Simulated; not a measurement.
**Rb2SeBr6 (element-swapped structure): how the settings move a single-point run**

Question: which choices in the input matter for Rb2SeBr6 (element-swapped structure)?

Computed with an electronic-structure code (reference: DFT PBE, plane waves, PAW, scalar-relativistic, no spin polarisation, unless a step's input says otherwise).

## Step 1: The structure to begin with

Symmetry: Fm-3m, No. 225, cubic system. The conventional cell has a = 10.189 Å, b = 10.189 Å, c = 10.189 Å, α = 90.00°, β = 90.00°, γ = 90.00°. Se (site symmetry m-3m) is surrounded by 6 Br at 2.45 Å. Rb (site symmetry -43m) has 12 Br at 3.60 Å as nearest neighbours. Br (site symmetry 4mm) has 1 Se at 2.45 Å as nearest neighbours.

Coordinates:

```cif
data_structure
_symmetry_space_group_name_H-M 'Fm-3m'
_symmetry_Int_Tables_number 225
_cell_length_a 10.1891
_cell_length_b 10.1891
_cell_length_c 10.1891
_cell_angle_alpha 90.000
_cell_angle_beta 90.000
_cell_angle_gamma 90.000
_cell_volume 1057.82
loop_
_atom_site_label
_atom_site_type_symbol
_atom_site_symmetry_multiplicity
_atom_site_Wyckoff_symbol
_atom_site_fract_x
_atom_site_fract_y
_atom_site_fract_z
_atom_site_occupancy
Se1 Se 4 a 0.00000 0.00000 0.00000 1
Rb1 Rb 8 c 0.25000 0.75000 0.75000 1
Br1 Br 24 e 0.24000 0.00000 0.00000 1
```

## Step 2: Reference

Contents of input.yaml:

```yaml
crystal:
  lattice:
    - [0.0, 5.094562, 5.094562]
    - [5.094562, 0.0, 5.094562]
    - [5.094562, 5.094562, 0.0]
  atoms:
    - { symbol: Se, position: [0.0, 0.0, 0.0] }
    - { symbol: Rb, position: [0.25, 0.25, 0.25] }
    - { symbol: Rb, position: [0.75, 0.75, 0.75] }
    - { symbol: Br, position: [0.76, 0.24, 0.24] }
    - { symbol: Br, position: [0.24, 0.76, 0.24] }
    - { symbol: Br, position: [0.24, 0.76, 0.76] }
    - { symbol: Br, position: [0.76, 0.24, 0.76] }
    - { symbol: Br, position: [0.24, 0.24, 0.76] }
    - { symbol: Br, position: [0.76, 0.76, 0.24] }
  symmetry: { tolerance: 0.0003 }
kpoints:
  mp_grid: { grid: [3, 3, 3], shift: [0, 0, 0] }
magnetization:
  spin_polarized: false
scf:
  occupations: { method: gaussian, width: 0.0492 }
hamiltonian:
  pseudopotentials: { kind: paw }
  xc: pbe
basis:
  ecutwfc: 420
output:
  forces: true
  stress: true
  eigenvalues: true
  write_density: true
  write_potential: true
  elf: true
  volumetric_format: npy
```

Started as:

```
$ dft run input.yaml --threads 1 --pin off --max-ram 2560MiB --backend cpu --events-out ev --progress --plain --runs-dir out
```

Log (excerpt; [...] marks lines left out):

```text
Warning: RAYON_NUM_THREADS=1 ignored (pool sized by the plan → 1); use --threads N
[...]
Pseudopotentials: kind: paw
Pseudopotential: Se, paw, valence charge 16, recommended cutoff 420 eV (normal), Se.paw
Pseudopotential: Rb, paw, valence charge 9, recommended cutoff 420 eV (normal), Rb.paw
Pseudopotential: Br, paw, valence charge 7, recommended cutoff 420 eV (normal), Br.paw
Functional definition: PBE
[...]
Crystal: 9 atoms, lattice volume = 264.454 Å³
Basis set: ecut = 420 eV, 5065 PW (Γ), exchange–correlation on 100×100×100 points (8 copies of the dense FFT grid, shifted against one another)
Bands: 47, of which v1, the nominal top of the filled ones, is band 38 counted from 1 (37 counted from 0)
Symmetry: 48 space group operations
Space group: Fm-3m (ITA 225), of the structure as read, at distance tolerance 1.9e-3 Å
k-points: 4 of 27
[...]
SCF iter   1: F=—  HF=-28710.264859 eV  |F-HF|=—  |Δ(HF+E_count)|=         —  Δρ=7.48e-4  dr2=9.44e-4  ethr=1.77e-3  ⟨swp⟩=10.2  Hψ=1021  notcnv=0  defer=1
[...]
SCF iter   7: F=-28710.270512 eV  HF=-28710.270512 eV  |F-HF|=9.03e-9  |Δ(HF+E_count)|=   1.94e-7  Δρ=1.08e-6  dr2=4.51e-9  ethr=1.32e-10  ⟨swp⟩=16.8  Hψ=1531  notcnv=0
[...]
SCF converged after 7 iterations
Free energy (F): -28710.270512 eV
[...]
E sigma→0 (E₀):  -28710.270512 eV
Fermi energy:    5.146890 eV
[...]
--- Forces (eV/Å), atoms counted from 1 ---
  atom   1  Se     0.00000000    -0.00000000    -0.00000000
  atom   2  Rb    -0.00000000    -0.00000000     0.00000000
  atom   3  Rb    -0.00000000    -0.00000000    -0.00000000
  atom   4  Br     1.47609884    -0.00000000     0.00000000
  atom   5  Br     0.00000000     1.47609884     0.00000000
  atom   6  Br    -1.47609884     0.00000000    -0.00000000
  atom   7  Br    -0.00000000    -1.47609884    -0.00000000
  atom   8  Br    -0.00000000     0.00000000     1.47609884
[...]
--- Stress (GPa, compression-positive) ---
        6.750848       0.000000       0.000000
        0.000000       6.750848       0.000000
        0.000000      -0.000000       6.750848
  P = ⅓ Tr σ = 6.7508 GPa (67.508 kbar)
--- Band table (eV) ---
[...]
```

Wall time 2.4 s (1 thread of Intel Xeon 6975P-C (Granite Rapids), shared host); peak memory 0.49 GiB.

## Step 3: Changed: dr2_threshold 1.0e-05, lower_state_search light, ecutwfc 40.4 Ry

Changes to input.yaml since step 2:

```diff
@@ -22,2 +22,4 @@
   occupations: { method: gaussian, width: 0.0492 }
+  convergence: { dr2_threshold: 1.0e-05 }
+  lower_state_search: light
 hamiltonian:
@@ -26,3 +28,3 @@
 basis:
-  ecutwfc: 420
+  ecutwfc: "40.4 Ry"
 output:
```

Started as:

```
$ dft run input.yaml --threads 1 --pin off --max-ram 2560MiB --backend cpu --events-out ev --progress --plain --runs-dir out
```

Log (excerpt; [...] marks lines left out):

```text
Warning: scf.convergence.dr2_threshold = 1e-5 eV is looser than this run's default, which is 1e-7 eV or tighter. The error in the forces grows as the threshold's square root, so leave the key out unless less accurate forces are enough
Warning: output.stress: scf.convergence.dr2_threshold = 1e-5 eV is looser than the 9e-10 eV advised for a printed stress (1e-10 eV for each atom of the cell: 9). What an SCF threshold leaves in a stress goes as its square root, and in the free energy as the threshold itself, and one [...]
Warning: RAYON_NUM_THREADS=1 ignored (pool sized by the plan → 1); use --threads N
[...]
Pseudopotentials: kind: paw
Pseudopotential: Se, paw, valence charge 16, recommended cutoff 420 eV (normal), Se.paw
Pseudopotential: Rb, paw, valence charge 9, recommended cutoff 420 eV (normal), Rb.paw
Pseudopotential: Br, paw, valence charge 7, recommended cutoff 420 eV (normal), Br.paw
Functional definition: PBE
[...]
Crystal: 9 atoms, lattice volume = 264.454 Å³
Basis set: ecut = 549.6700021689576 eV, 7799 PW (Γ), exchange–correlation on 120×120×120 points (8 copies of the dense FFT grid, shifted against one another)
[...]
Symmetry: 48 space group operations
Space group: Fm-3m (ITA 225), of the structure as read, at distance tolerance 1.9e-3 Å
k-points: 4 of 27
[...]
SCF iter   1: F=—  HF=-28710.269877 eV  |F-HF|=—  |Δ(HF+E_count)|=         —  Δρ=7.58e-4  dr2=9.68e-4  ethr=1.77e-3  ⟨swp⟩=9.5  Hψ=986  notcnv=0  defer=1
[...]
SCF iter   6: F=-28710.275822 eV  HF=-28710.275822 eV  |F-HF|=6.01e-8  |Δ(HF+E_count)|=   1.72e-8  Δρ=8.86e-6  dr2=3.24e-7  ethr=5.12e-9  ⟨swp⟩=17.0  Hψ=1673  notcnv=0
[...]
SCF converged after 6 iterations
Free energy (F): -28710.275822 eV
[...]
E sigma→0 (E₀):  -28710.275822 eV
Fermi energy:    5.146844 eV
[...]
--- Forces (eV/Å), atoms counted from 1 ---
  atom   1  Se     0.00000000    -0.00000000     0.00000000
  atom   2  Rb     0.00000000     0.00000000     0.00000000
  atom   3  Rb    -0.00000000    -0.00000000    -0.00000000
  atom   4  Br     1.47571090    -0.00000000    -0.00000000
  atom   5  Br     0.00000000     1.47571090    -0.00000000
  atom   6  Br    -1.47571090     0.00000000    -0.00000000
  atom   7  Br    -0.00000000    -1.47571090    -0.00000000
  atom   8  Br    -0.00000000    -0.00000000     1.47571090
[...]
--- Stress (GPa, compression-positive) ---
        6.749542      -0.000000       0.000000
        0.000000       6.749542       0.000000
       -0.000000      -0.000000       6.749542
  P = ⅓ Tr σ = 6.7495 GPa (67.495 kbar)
--- Band table (eV) ---
[...]
```

Wall time 3.5 s (1 thread of Intel Xeon 6975P-C (Granite Rapids), shared host); peak memory 0.61 GiB.

Changing the convergence setting, search for lower states and cutoff moves the energy by -0.6 meV/atom. Cost: 6 SCF cycles against 7, 3.5 s against 2.4 s.

## Step 4: Changing settings: occupations.method cold, occupations.width 0.01, xc revpbe, dispersion d3bjatm

Changes to input.yaml since step 2:

```diff
@@ -21,6 +21,7 @@
 scf:
-  occupations: { method: gaussian, width: 0.0492 }
+  occupations: { method: cold, width: 0.01 }
 hamiltonian:
   pseudopotentials: { kind: paw }
-  xc: pbe
+  xc: revpbe
+  dispersion: d3bjatm
 basis:
@@ -31,5 +32 @@
   eigenvalues: true
-  write_density: true
-  write_potential: true
-  elf: true
-  volumetric_format: npy
```

Started as:

```
$ dft run input.yaml --threads 1 --pin off --max-ram 2560MiB --backend cpu --events-out ev --progress --plain --runs-dir out
```

Log (excerpt; [...] marks lines left out):

```text
Warning: RAYON_NUM_THREADS=1 ignored (pool sized by the plan → 1); use --threads N
[...]
Pseudopotentials: kind: paw
Pseudopotential: Se, paw, valence charge 16, recommended cutoff 420 eV (normal), Se.paw
Pseudopotential: Rb, paw, valence charge 9, recommended cutoff 420 eV (normal), Rb.paw
Pseudopotential: Br, paw, valence charge 7, recommended cutoff 420 eV (normal), Br.paw
Functional definition: revPBE
[...]
Crystal: 9 atoms, lattice volume = 264.454 Å³
Basis set: ecut = 420 eV, 5065 PW (Γ), exchange–correlation on 100×100×100 points (8 copies of the dense FFT grid, shifted against one another)
Bands: 47, of which v1, the nominal top of the filled ones, is band 38 counted from 1 (37 counted from 0)
Symmetry: 48 space group operations
Space group: Fm-3m (ITA 225), of the structure as read, at distance tolerance 1.9e-3 Å
k-points: 4 of 27
[...]
E sigma→0 (E₀):  -28755.094574 eV
Fermi energy:    5.286824 eV
Step filling:    the computed levels leave a gap of 2.3427 eV = 234.3 smearing widths at the electron count; against every level under it full and every level over it empty, smearing changes F+E_penalty+E_count by +0.00e0 meV and its σ→0 estimate by +0.00e0 meV
[...]
--- Forces (eV/Å), atoms counted from 1 ---
  atom   1  Se     0.00000000    -0.00000000    -0.00000000
  atom   2  Rb    -0.00000000     0.00000000     0.00000000
  atom   3  Rb    -0.00000000    -0.00000000     0.00000000
  atom   4  Br     1.52180501    -0.00000000    -0.00000000
  atom   5  Br    -0.00000000     1.52180501     0.00000000
  atom   6  Br    -1.52180501     0.00000000     0.00000000
  atom   7  Br    -0.00000000    -1.52180501    -0.00000000
  atom   8  Br     0.00000000    -0.00000000     1.52180501
[...]
--- Stress (GPa, compression-positive) ---
        5.762297      -0.000000       0.000000
       -0.000000       5.762297       0.000000
       -0.000000      -0.000000       5.762297
  P = ⅓ Tr σ = 5.7623 GPa (57.623 kbar)
--- Band table (eV) ---
[...]
```

Wall time 2.2 s (1 thread of Intel Xeon 6975P-C (Granite Rapids), shared host); peak memory 0.5 GiB.

A change of functional puts the total energy on another scale; the pressure goes from 6.8 to 5.8 GPa, the gap on the mesh goes from 2.30 to 2.34 eV and the largest force goes from 1.48 to 1.52 eV/Å. The smearing and dispersion term changed too.

## Step 5: The same system, input altered

Changes to input.yaml since step 2:

```diff
@@ -17,3 +17,3 @@
 kpoints:
-  mp_grid: { grid: [3, 3, 3], shift: [0, 0, 0] }
+  mp_grid: { grid: [1, 1, 1], shift: [0, 0, 0] }
 magnetization:
@@ -22,2 +22,3 @@
   occupations: { method: gaussian, width: 0.0492 }
+  mixing: { preconditioner: none }
 hamiltonian:
```

Started as:

```
$ dft run input.yaml --threads 1 --pin off --max-ram 2560MiB --backend cpu --events-out ev --progress --plain --runs-dir out
```

Log (excerpt; [...] marks lines left out):

```text
Warning: RAYON_NUM_THREADS=1 ignored (pool sized by the plan → 1); use --threads N
[...]
Pseudopotentials: kind: paw
Pseudopotential: Se, paw, valence charge 16, recommended cutoff 420 eV (normal), Se.paw
Pseudopotential: Rb, paw, valence charge 9, recommended cutoff 420 eV (normal), Rb.paw
Pseudopotential: Br, paw, valence charge 7, recommended cutoff 420 eV (normal), Br.paw
Functional definition: PBE
[...]
Crystal: 9 atoms, lattice volume = 264.454 Å³
Basis set: ecut = 420 eV, 5065 PW (Γ), exchange–correlation on 100×100×100 points (8 copies of the dense FFT grid, shifted against one another)
Bands: 47, of which v1, the nominal top of the filled ones, is band 38 counted from 1 (37 counted from 0)
Symmetry: 48 space group operations
Space group: Fm-3m (ITA 225), of the structure as read, at distance tolerance 1.9e-3 Å
k-points: 1
[...]
SCF iter   8: F=-28705.621586 eV  HF=-28705.621585 eV  |F-HF|=1.79e-8  |Δ(HF+E_count)|=   6.07e-7  Δρ=1.82e-6  dr2=6.43e-9  ethr=1.32e-10  ⟨swp⟩=17.0  Hψ=407  notcnv=0
[...]
SCF converged after 8 iterations
Free energy (F): -28705.621586 eV
[...]
E sigma→0 (E₀):  -28705.621586 eV
Fermi energy:    5.711141 eV
[...]
--- Forces (eV/Å), atoms counted from 1 ---
  atom   1  Se     0.00000000    -0.00000000    -0.00000000
  atom   2  Rb    -0.00000000     0.00000000    -0.00000000
  atom   3  Rb    -0.00000000    -0.00000000     0.00000000
  atom   4  Br     0.87545882    -0.00000000    -0.00000000
  atom   5  Br     0.00000000     0.87545882    -0.00000000
  atom   6  Br    -0.87545882    -0.00000000    -0.00000000
  atom   7  Br     0.00000000    -0.87545882    -0.00000000
  atom   8  Br     0.00000000    -0.00000000     0.87545882
[...]
--- Stress (GPa, compression-positive) ---
       13.452450       0.000000      -0.000000
        0.000000      13.452450       0.000000
        0.000000       0.000000      13.452450
  P = ⅓ Tr σ = 13.4525 GPa (134.525 kbar)
--- Band table (eV) ---
[...]
```

It took 1.1 s on 1 thread of Intel Xeon 6975P-C (Granite Rapids), shared host; peak memory 0.41 GiB.

## Step 6: Checking the result

This run ends as converged. Convergence says nothing about whether the input makes sense.

The suspect setting: kpoints.mp_grid.grid is [1, 1, 1]. Band dispersion is ignored when only one k-point is used.

To undo it: set kpoints.mp_grid.grid to [3, 3, 3].

Changing the k-point mesh and mixing moves the energy by +516.5 meV/atom, and the pressure goes from 6.8 to 13.5 GPa, the gap on the mesh goes from 2.30 to 2.95 eV and the largest force goes from 1.48 to 0.88 eV/Å. The energy is not variational in the mesh, so the sign tells nothing. Of the settings changed, the mesh is the one that moves energies this far. A gap read on a mesh depends on which points the mesh holds, and a coarse mesh shifts the density too. Cost: 8 SCF cycles against 7, 1.1 s against 2.4 s.

## Step 7: Variant: ecutrho_ratio 6

Changes to input.yaml since step 2:

```diff
@@ -27,2 +27,3 @@
   ecutwfc: 420
+  ecutrho_ratio: 6
 output:
@@ -31,5 +32 @@
   eigenvalues: true
-  write_density: true
-  write_potential: true
-  elf: true
-  volumetric_format: npy
```

Started as:

```
$ dft run input.yaml --threads 1 --pin off --max-ram 2560MiB --backend cpu --events-out ev --progress --plain --runs-dir out
```

Log (excerpt; [...] marks lines left out):

```text
Warning: RAYON_NUM_THREADS=1 ignored (pool sized by the plan → 1); use --threads N
[...]
Pseudopotentials: kind: paw
Pseudopotential: Se, paw, valence charge 16, recommended cutoff 420 eV (normal), Se.paw
Pseudopotential: Rb, paw, valence charge 9, recommended cutoff 420 eV (normal), Rb.paw
Pseudopotential: Br, paw, valence charge 7, recommended cutoff 420 eV (normal), Br.paw
Functional definition: PBE
[...]
Crystal: 9 atoms, lattice volume = 264.454 Å³
Basis set: ecut = 420 eV, 5065 PW (Γ), exchange–correlation on 120×120×120 points (8 copies of the dense FFT grid, shifted against one another)
Bands: 47, of which v1, the nominal top of the filled ones, is band 38 counted from 1 (37 counted from 0)
Symmetry: 48 space group operations
Space group: Fm-3m (ITA 225), of the structure as read, at distance tolerance 1.9e-3 Å
k-points: 4 of 27
[...]
SCF iter   7: F=-28710.270501 eV  HF=-28710.270501 eV  |F-HF|=8.94e-9  |Δ(HF+E_count)|=   1.93e-7  Δρ=1.08e-6  dr2=4.49e-9  ethr=1.32e-10  ⟨swp⟩=10.5  Hψ=864  notcnv=0
[...]
SCF converged after 7 iterations
Free energy (F): -28710.270501 eV
[...]
E sigma→0 (E₀):  -28710.270501 eV
Fermi energy:    5.146890 eV
[...]
--- Forces (eV/Å), atoms counted from 1 ---
  atom   1  Se     0.00000000    -0.00000000    -0.00000000
  atom   2  Rb     0.00000000     0.00000000    -0.00000000
  atom   3  Rb    -0.00000000    -0.00000000    -0.00000000
  atom   4  Br     1.47609866    -0.00000000    -0.00000000
  atom   5  Br     0.00000000     1.47609866     0.00000000
  atom   6  Br    -1.47609866    -0.00000000     0.00000000
  atom   7  Br     0.00000000    -1.47609866     0.00000000
  atom   8  Br    -0.00000000    -0.00000000     1.47609866
[...]
--- Stress (GPa, compression-positive) ---
        6.750845       0.000000      -0.000000
        0.000000       6.750845       0.000000
       -0.000000      -0.000000       6.750845
  P = ⅓ Tr σ = 6.7508 GPa (67.508 kbar)
--- Band table (eV) ---
[...]
```

Wall time 2.3 s (1 thread of Intel Xeon 6975P-C (Granite Rapids), shared host); peak memory 0.59 GiB.

Changing the numerical grids leaves the energy as it was (0.0 meV/atom).

## Step 8: All runs together

| run | ending | energy change | pressure (GPa) | gap (eV) | force (eV/Å) | cycles | time |
| --- | --- | --- | --- | --- | --- | --- | --- |
| reference | converged | 0 | 6.8 | 2.30 | 1.48 | 7 | 2.4 s |
| 1: dr2_threshold 1.0e-05, lower_state_search light, ecutwfc 40.4 Ry | converged | -0.6 meV/atom | 6.7 | 2.30 | 1.48 | 6 | 3.5 s |
| 2: occupations.method cold, occupations.width 0.01, xc revpbe, dispersion d3bjatm | converged | not comparable | 5.8 | 2.34 | 1.52 | 7 | 2.2 s |
| 3: mp_grid.grid [1, 1, 1], preconditioner none | converged | +516.5 meV/atom | 13.5 | 2.95 | 0.88 | 8 | 1.1 s |
| 4: ecutrho_ratio 6 | converged | 0.0 meV/atom | 6.8 | 2.30 | 1.48 | 7 | 2.3 s |

Times don't compare one to one where runs were asked for different outputs or read a saved state (see the inputs); cycles may leave out searches for a lower state.

Residual by cycle in the longest SCF loop of each run; runs are numbered as in the table. The quantity is the density residual dr2, in eV.

| cycle | reference | run 1 | run 2 | run 3 | run 4 |
| --- | --- | --- | --- | --- | --- |
| 1 | 9.4e-4 | 9.7e-4 | 0.00714 | 0.323 | 9.4e-4 |
| 2 | 7.7e-4 | 8.2e-4 | 0.00308 | 0.024 | 7.7e-4 |
| 3 | 1.0e-4 | 1.1e-4 | 6.5e-4 | 0.00199 | 1.0e-4 |
| 4 | 7.0e-6 | 6.5e-6 | 4.7e-5 | 2.0e-4 | 7.0e-6 |
| 5 | 3.5e-6 | 3.9e-6 | 2.5e-5 | 8.8e-5 | 3.4e-6 |
| 6 | 2.8e-7 | 3.2e-7 | 7.6e-7 | 6.7e-6 | 2.7e-7 |
| 7 | 4.5e-9 | - | 9.1e-8 | 3.7e-7 | 4.5e-9 |
| 8 | - | - | - | 6.4e-9 | - |

**Reading.** Of the converged runs whose energies compare with the reference's, «mp_grid.grid [1, 1, 1], preconditioner none» moves the energy most (+516.5 meV/atom) and «ecutrho_ratio 6» least (0.0 meV/atom).

The reference has limits of its own: the structure is made up and not relaxed.

These are semilocal Kohn-Sham gaps, which aren't the measured quantity. Such gaps usually fall short of the measured ones.
